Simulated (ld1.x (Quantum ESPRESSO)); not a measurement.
# Pseudopotential generation for Tm: TM, PBE, part 2 of 2

Aim: build the potential from the settings below, then test how well it stands in for the atom: other configurations, scattering, ghost states and the plane-wave cutoff that it needs.

ld1.x (Quantum ESPRESSO) 7.5; PBE, scalar-relativistic. Step numbers count through all parts.

**3. Configuration tests**

Tm.test.in reads:

```
 &input
   title='Tm', zed=69., rel=1, dft='PBE', iswitch=2,
   config='[Xe] 4f13 5d0 6s2 6p0'
 /
 &test
   file_pseudo='Tm.UPF', nconf=8,
   configts(1)='4f13 5d0 6s2 6p0',
   configts(2)='4f13 5d0 6s1 6p0',
   configts(3)='4f13 5d0 6s0 6p0',
   configts(4)='4f12 5d0 6s0 6p0',
   configts(5)='4f13 5d0 6s1 6p1',
   configts(6)='4f13 5d1 6s0 6p0',
   configts(7)='4f12 5d0 6s2 6p0',
   configts(8)='4f11 5d0 6s0 6p0'
 /
```

On the command line:

```sh
$ ld1.x < Tm.test.in > Tm.test.out
```

Tm.test.out, the pseudopotential blocks, each with the warnings that came before it:

```text
     ---------------------- Testing the pseudopotential ----------------------

     Tm
     scalar relativistic calculation

     atomic number is 69.00   valence charge is 15.00
     dft =PBE   lsd =0 sic =0 latt =0  beta=0.20 tr2=1.0E-14
     mesh =1269 r(mesh) = 101.07810 xmin = -7.00 dx = 0.01250

     n l     nl             e AE (Ry)        e PS (Ry)    De AE-PS (Ry)
     4 3     4F   1(13.00)       -0.22716       -0.22715       -0.00001
     3 2     5D   1( 0.00)       -0.05795       -0.05795       -0.00000
     1 0     6S   1( 2.00)       -0.28474       -0.28474       -0.00000
     2 1     6P   1( 0.00)       -0.08229       -0.08229       -0.00000

     eps = 9.8E-15  iter = 21

     Etot =  -27134.947358 Ry,  -13567.473679 Ha, -369189.766667 eV
     Etotps =  -214.287906 Ry,    -107.143953 Ha,   -2915.535494 eV

     Ekin =     447.072041 Ry,     223.536021 Ha,    6082.724994 eV
     Encl =    -361.859092 Ry,    -180.929546 Ha,   -4923.343765 eV
     Ehrt =     202.177835 Ry,     101.088918 Ha,    2750.769582 eV
     Ecxc =     -48.464456 Ry,     -24.232228 Ha,    -659.392515 eV
     (Ecc =     -14.089862 Ry,      -7.044931 Ha,    -191.702344 eV)
     Epseu=    -453.214234 Ry,    -226.607117 Ha,   -6166.293791 eV

     ---------------------- End of pseudopotential test ----------------------

     BEWARE! Errors in PS-KS equations
     ---------------------- Testing the pseudopotential ----------------------

     Tm
     scalar relativistic calculation

     atomic number is 69.00   valence charge is 15.00
     dft =PBE   lsd =0 sic =0 latt =0  beta=0.20 tr2=1.0E-14
     mesh =1269 r(mesh) = 101.07810 xmin = -7.00 dx = 0.01250

     n l     nl             e AE (Ry)        e PS (Ry)    De AE-PS (Ry)
     4 3     4F   1(13.00)       -0.71642       -0.71321       -0.00322
     3 2     5D   1( 0.00)       -0.48238       -0.48299        0.00061
     1 0     6S   1( 1.00)       -0.67366       -0.67468        0.00102
     2 1     6P   1( 0.00)       -0.40459       -0.40494        0.00035

     eps = 6.6E-15  iter = 10

     Etot =  -27134.472785 Ry,  -13567.236393 Ha, -369183.309770 eV
     Etotps =  -213.812892 Ry,    -106.906446 Ha,   -2909.072593 eV
     dEtot_ae =       0.474573 Ry
     dEtot_ps =       0.475014 Ry,   Delta E=      -0.000441 Ry

     Ekin =     447.562478 Ry,     223.781239 Ha,    6089.397731 eV
     Encl =    -354.550686 Ry,    -177.275343 Ha,   -4823.907837 eV
     Ehrt =     195.206130 Ry,      97.603065 Ha,    2655.914702 eV
     Ecxc =     -48.181424 Ry,     -24.090712 Ha,    -655.541667 eV
     (Ecc =     -14.089862 Ry,      -7.044931 Ha,    -191.702344 eV)
     Epseu=    -453.849390 Ry,    -226.924695 Ha,   -6174.935522 eV

     ---------------------- End of pseudopotential test ----------------------

     ---------------------- Testing the pseudopotential ----------------------

     Tm
     scalar relativistic calculation

     atomic number is 69.00   valence charge is 15.00
     dft =PBE   lsd =0 sic =0 latt =0  beta=0.20 tr2=1.0E-14
     mesh =1269 r(mesh) = 101.07810 xmin = -7.00 dx = 0.01250

     n l     nl             e AE (Ry)        e PS (Ry)    De AE-PS (Ry)
     4 3     4F   1(13.00)       -1.29020       -1.29425        0.00405
     3 2     5D   1( 0.00)       -0.98717       -0.99348        0.00630  !
     1 0     6S   1( 0.00)       -1.10751       -1.11610        0.00859  !
     2 1     6P   1( 0.00)       -0.76244       -0.76977        0.00732  !

     eps = 9.2E-15  iter = 12

     Etot =  -27133.583487 Ry,  -13566.791744 Ha, -369171.210254 eV
     Etotps =  -212.919715 Ry,    -106.459857 Ha,   -2896.920302 eV
     dEtot_ae =       1.363871 Ry
     dEtot_ps =       1.368191 Ry,   Delta E=      -0.004320 Ry

     Ekin =     448.302987 Ry,     224.151494 Ha,    6099.472872 eV
     Encl =    -345.921618 Ry,    -172.960809 Ha,   -4706.503375 eV
     Ehrt =     187.394747 Ry,      93.697373 Ha,    2549.635420 eV
     Ecxc =     -47.867131 Ry,     -23.933566 Ha,    -651.265498 eV
     (Ecc =     -14.089862 Ry,      -7.044931 Ha,    -191.702344 eV)
     Epseu=    -454.828700 Ry,    -227.414350 Ha,   -6188.259720 eV

     ---------------------- End of pseudopotential test ----------------------

     Warning: n=3, l=2 expected 0 nodes, found 1
     Warning: n=4, l=3 expected 0 nodes, found 1
     ---------------------- Testing the pseudopotential ----------------------

     Tm
     scalar relativistic calculation

     atomic number is 69.00   valence charge is 15.00
     dft =PBE   lsd =0 sic =0 latt =0  beta=0.20 tr2=1.0E-14
     mesh =1269 r(mesh) = 101.07810 xmin = -7.00 dx = 0.01250

     n l     nl             e AE (Ry)        e PS (Ry)    De AE-PS (Ry)
     4 3     4F   1(12.00)       -2.62687       -2.99004        0.36316  !
     3 2     5D   1( 0.00)       -1.83937       -1.89039        0.05102  !
     1 0     6S   1( 0.00)       -1.76110       -1.82273        0.06163  !
     2 1     6P   1( 0.00)       -1.31400       -1.34352        0.02952  !

     eps = 2.6E-15  iter =  8

     Etot =  -27131.641578 Ry,  -13565.820789 Ha, -369144.789227 eV
     Etotps =  -210.805658 Ry,    -105.402829 Ha,   -2868.157098 eV
     dEtot_ae =       3.305781 Ry
     dEtot_ps =       3.482248 Ry,   Delta E=      -0.176467 Ry

     Ekin =     429.277120 Ry,     214.638560 Ha,    5840.612756 eV
     Encl =    -324.952853 Ry,    -162.476427 Ha,   -4421.208804 eV
     Ehrt =     165.843697 Ry,      82.921848 Ha,    2256.418443 eV
     Ecxc =     -45.755748 Ry,     -22.877874 Ha,    -622.538672 eV
     (Ecc =     -14.089862 Ry,      -7.044931 Ha,    -191.702344 eV)
     Epseu=    -435.217873 Ry,    -217.608936 Ha,   -5921.440821 eV

     ---------------------- End of pseudopotential test ----------------------

     BEWARE! Errors in PS-KS equations
     ---------------------- Testing the pseudopotential ----------------------

     Tm
     scalar relativistic calculation

     atomic number is 69.00   valence charge is 15.00
     dft =PBE   lsd =0 sic =0 latt =0  beta=0.20 tr2=1.0E-14
     mesh =1269 r(mesh) = 101.07810 xmin = -7.00 dx = 0.01250

     n l     nl             e AE (Ry)        e PS (Ry)    De AE-PS (Ry)
     4 3     4F   1(13.00)       -0.34072       -0.34450        0.00378
     3 2     5D   1( 0.00)       -0.13641       -0.13795        0.00155
     1 0     6S   1( 1.00)       -0.34910       -0.34983        0.00073
     2 1     6P   1( 1.00)       -0.13167       -0.13131       -0.00036

     eps = 9.6E-15  iter = 15

     Etot =  -27134.737379 Ry,  -13567.368690 Ha, -369186.909757 eV
     Etotps =  -214.077362 Ry,    -107.038681 Ha,   -2912.670891 eV
     dEtot_ae =       0.209979 Ry
     dEtot_ps =       0.210544 Ry,   Delta E=      -0.000565 Ry

     Ekin =     447.601252 Ry,     223.800626 Ha,    6089.925270 eV
     Encl =    -360.127262 Ry,    -180.063631 Ha,   -4899.781014 eV
     Ehrt =     200.518006 Ry,     100.259003 Ha,    2728.186457 eV
     Ecxc =     -48.373689 Ry,     -24.186845 Ha,    -658.157573 eV
     (Ecc =     -14.089862 Ry,      -7.044931 Ha,    -191.702344 eV)
     Epseu=    -453.695668 Ry,    -226.847834 Ha,   -6172.844030 eV

     ---------------------- End of pseudopotential test ----------------------

     ---------------------- Testing the pseudopotential ----------------------

     Tm
     scalar relativistic calculation

     atomic number is 69.00   valence charge is 15.00
     dft =PBE   lsd =0 sic =0 latt =0  beta=0.20 tr2=1.0E-14
     mesh =1269 r(mesh) = 101.07810 xmin = -7.00 dx = 0.01250

     n l     nl             e AE (Ry)        e PS (Ry)    De AE-PS (Ry)
     4 3     4F   1(13.00)       -0.60915       -0.59405       -0.01511  !
     3 2     5D   1( 1.00)       -0.41635       -0.41709        0.00074
     1 0     6S   1( 0.00)       -0.62698       -0.62821        0.00124
     2 1     6P   1( 0.00)       -0.37412       -0.37583        0.00171

     eps = 1.5E-15  iter = 13

     Etot =  -27134.271495 Ry,  -13567.135747 Ha, -369180.571072 eV
     Etotps =  -213.610990 Ry,    -106.805495 Ha,   -2906.325572 eV
     dEtot_ae =       0.675864 Ry
     dEtot_ps =       0.676917 Ry,   Delta E=      -0.001053 Ry

     Ekin =     447.801787 Ry,     223.900894 Ha,    6092.653696 eV
     Encl =    -355.825005 Ry,    -177.912503 Ha,   -4841.245829 eV
     Ehrt =     196.805213 Ry,      98.402606 Ha,    2677.671327 eV
     Ecxc =     -48.336962 Ry,     -24.168481 Ha,    -657.657871 eV
     (Ecc =     -14.089862 Ry,      -7.044931 Ha,    -191.702344 eV)
     Epseu=    -454.056022 Ry,    -227.028011 Ha,   -6177.746895 eV

     ---------------------- End of pseudopotential test ----------------------

     ---------------------- Testing the pseudopotential ----------------------

     Tm
     scalar relativistic calculation

     atomic number is 69.00   valence charge is 15.00
     dft =PBE   lsd =0 sic =0 latt =0  beta=0.20 tr2=1.0E-14
     mesh =1269 r(mesh) = 101.07810 xmin = -7.00 dx = 0.01250

     n l     nl             e AE (Ry)        e PS (Ry)    De AE-PS (Ry)
     4 3     4F   1(12.00)       -1.35220       -1.63627        0.28406  !
     3 2     5D   1( 0.00)       -0.69236       -0.70504        0.01268  !
     1 0     6S   1( 2.00)       -0.79435       -0.79630        0.00195
     2 1     6P   1( 0.00)       -0.47873       -0.46610       -0.01263  !

     eps = 5.3E-15  iter = 15

     Etot =  -27134.180548 Ry,  -13567.090274 Ha, -369179.333681 eV
     Etotps =  -213.387599 Ry,    -106.693799 Ha,   -2903.286186 eV
     dEtot_ae =       0.766810 Ry
     dEtot_ps =       0.900308 Ry,   Delta E=      -0.133497 Ry

     Ekin =     428.550225 Ry,     214.275112 Ha,    5830.722844 eV
     Encl =    -344.441272 Ry,    -172.220636 Ha,   -4686.362249 eV
     Ehrt =     183.211741 Ry,      91.605871 Ha,    2492.722725 eV
     Ecxc =     -46.673139 Ry,     -23.336570 Ha,    -635.020408 eV
     (Ecc =     -14.089862 Ry,      -7.044931 Ha,    -191.702344 eV)
     Epseu=    -434.035153 Ry,    -217.017577 Ha,   -5905.349097 eV

     ---------------------- End of pseudopotential test ----------------------

     BEWARE! Errors in PS-KS equations
     Warning: n=1, l=0 expected 0 nodes, found 1
     Warning: n=2, l=1 expected 0 nodes, found 1
     ---------------------- Testing the pseudopotential ----------------------

     Tm
     scalar relativistic calculation

     atomic number is 69.00   valence charge is 15.00
     dft =PBE   lsd =0 sic =0 latt =0  beta=0.20 tr2=1.0E-14
     mesh =1269 r(mesh) = 101.07810 xmin = -7.00 dx = 0.01250

     n l     nl             e AE (Ry)        e PS (Ry)    De AE-PS (Ry)
     4 3     4F   1(11.00)       -4.16766       -4.92704        0.75938  !
     3 2     5D   1( 0.00)       -2.81781       -2.91264        0.09483  !
     1 0     6S   1( 0.00)       -2.49707       -2.74595        0.24887  !
     2 1     6P   1( 0.00)       -1.95602       -2.03987        0.08385  !

     eps = 6.7E-15  iter =  9

     Etot =  -27128.256327 Ry,  -13564.128164 Ha, -369098.730551 eV
     Etotps =  -206.861403 Ry,    -103.430702 Ha,   -2814.492771 eV
     dEtot_ae =       6.691031 Ry
     dEtot_ps =       7.426503 Ry,   Delta E=      -0.735472 Ry

     Ekin =     405.103756 Ry,     202.551878 Ha,    5511.717384 eV
     Encl =    -301.582999 Ry,    -150.791499 Ha,   -4103.245732 eV
     Ehrt =     143.123188 Ry,      71.561594 Ha,    1947.290173 eV
     Ecxc =     -43.293322 Ry,     -21.646661 Ha,    -589.035647 eV
     (Ecc =     -14.089862 Ry,      -7.044931 Ha,    -191.702344 eV)
     Epseu=    -410.212027 Ry,    -205.106013 Ha,   -5581.218949 eV

     ---------------------- End of pseudopotential test ----------------------
```

3 tests gave no usable energy difference (4f13 5d0 6s1 6p0; 4f13 5d0 6s1 6p1; 4f11 5d0 6s0 6p0).

The tests as a table, with energies relative to 4f13 5d0 6s2 6p0. A star marks tests that logged a warning.

| valence configuration | charge | ΔE all-electron (eV) | error AE − PS (meV) |
| --- | --- | --- | --- |
| 4f13 5d0 6s0 6p0 | +2 | 18.556 | -59 |
| 4f12 5d0 6s0 6p0 * | +3 | 44.977 | -2401 |
| 4f13 5d1 6s0 6p0 | +1 | 9.196 | -14 |
| 4f12 5d0 6s2 6p0 | +1 | 10.433 | -1816 |

**4. Logarithmic derivatives**

Taken from the files of the generation run. The phase is arctan(r·u′/u) with u = r·R, unwrapped, with energies in Ry. A pole is an energy at which the radial function vanishes at the test radius. The pseudo phase is shifted by a multiple of π to meet the all-electron one at the reference energy. Levels narrower than the energy grid can be missing from the poles. The last column is the largest difference on the grid between −1 and +1 Ry.

| channel | radius (bohr) | reference (Ry) | poles AE | poles PS | window around the reference with phases within 0.05 rad (Ry) | largest difference near zero (rad) |
| --- | --- | --- | --- | --- | --- | --- |
| s | 4.53 | -0.28 | 0.11, 2.73 | 0.10, 2.03, 4.14 | below 0.7 | 0.118 |
| p | 4.53 | -0.08 | -1.97, 0.70, 3.55 | 0.66, 2.97 | -2.0 to 1.2 | 0.022 |
| d | 4.53 | -0.06 | 0.12, 1.89 | 0.12, 2.12 | below 0.6 | 0.348 |
| f | 4.53 | -0.23 | -0.23, 1.53, 3.86 | -0.23, 1.81 | below 0.4 | 0.244 |

Phases (rad) along the scan:

| E (Ry) | d AE | d PS | p AE | p PS |
| --- | --- | --- | --- | --- |
| -2.00 | 1.413 | 1.413 | 1.373 | -1.739 |
| -1.52 | 1.389 | 1.389 | -1.766 | -1.768 |
| -1.04 | 1.348 | 1.349 | -1.819 | -1.821 |
| -0.56 | 1.254 | 1.254 | -1.954 | -1.956 |
| -0.08 | -0.393 | -0.392 | -3.010 | -3.010 |
| 0.40 | -1.863 | -1.847 | -4.572 | -4.580 |
| 0.88 | -3.602 | -3.255 | -4.768 | -4.789 |
| 1.36 | -4.554 | -4.498 | -4.921 | -5.030 |
| 1.84 | -4.702 | -4.663 | -5.591 | -7.197 |
| 2.32 | -4.792 | -4.742 | -7.533 | -7.726 |
| 2.80 | -4.933 | -4.812 | -7.749 | -7.830 |
| 3.28 | -6.035 | -4.928 | -7.825 | -7.894 |
| 3.76 | -7.617 | -5.488 | -7.874 | -7.970 |
| 4.24 | -7.766 | -7.462 | -7.923 | -8.207 |
| 4.72 | -7.826 | -7.708 | -7.998 | -10.561 |

**5. Cutoff and ghost test in a Bessel basis**

A separate test, outside the generator: the pseudo-atom's Hamiltonian at the reference potential is diagonalised in spherical Bessel functions j_l(qr) that vanish at 20 bohr, with q² up to the cutoff.

All-electron valence levels (Ry): 6p -0.0823, 5d -0.0580, 4f -0.2272, 6s -0.2847. The lowest levels of each channel (Ry) by cutoff; the last column sums, over occupied levels, occupation times the distance from the level at 400 Ry. A positive value at high cutoff is not a bound level.

| cutoff (Ry) | p #1 | d #1 | f #1 | s #1 | Σ f·Δε (mRy) |
| --- | --- | --- | --- | --- | --- |
| 8 | -0.0822 | -0.0337 | 0.0971 | -0.2825 | 4218.9 |
| 15 | -0.0822 | -0.0577 | 0.0971 | -0.2842 | 4215.5 |
| 25 | -0.0822 | -0.0579 | 0.0971 | -0.2847 | 4214.5 |
| 40 | -0.0822 | -0.0579 | 0.0971 | -0.2847 | 4214.4 |
| 55 | -0.0822 | -0.0579 | 0.0971 | -0.2847 | 4214.4 |
| 90 | -0.0822 | -0.0579 | 0.0971 | -0.2847 | 4214.4 |
| 120 | -0.0822 | -0.0579 | 0.0971 | -0.2848 | 4214.2 |
| 180 | -0.0822 | -0.0579 | -0.1026 | -0.2848 | 1617.5 |
| 260 | -0.0822 | -0.0579 | -0.2262 | -0.2848 | 10.9 |
| 300 | -0.0822 | -0.0579 | -0.2266 | -0.2848 | 5.7 |
| 400 | -0.0822 | -0.0579 | -0.2271 | -0.2848 | 0.0 |

The sum stays within 10 mRy from 300 Ry and within 1 mRy only somewhere over 300 Ry. The sum leaves out empty levels, which can need more. Ghost test: no level below the all-electron spectrum of its channel (p, d, f, s tested).

**6. Outcome**

The summary covers parts 1 to 2.

| quantity | value |
| --- | --- |
| cutoffs for 10 and 1 mRy, occupied levels | 300 Ry and over 300 Ry |
| bound ghosts | none found |
| largest test error (AE − PS) | -2401 meV, for 4f12 5d0 6s0 6p0 (one of 4 tests with a warning) (3 tests unsolved) |
| largest phase difference near zero energy, channels read | 0.348 rad |

By total energies transferability is poor: the largest error is 2401 meV on 45.0 eV, for 4f12 5d0 6s0 6p0. Of the tests 3 gave no usable energy difference, which is a warning in itself. It counts as very hard, with 300 Ry needed at the looser tolerance. The tighter tolerance needs over 300 Ry, and converged work needs a cutoff nearer that. The slowest occupied level is 4f: taken alone it needs 260 Ry to come within 1 mRy, against 10 Ry for 6s. The Bessel-basis test finds no level below the valence levels. Of the channels read, d scatters worst near zero energy, by up to 0.35 rad. These are tests on the free atom; a crystal test is still owed.

Time and hardware: the run behind this needed 3.4 s (wall time) on one thread of Intel Xeon at 2.6 GHz. The machine was shared with other jobs.
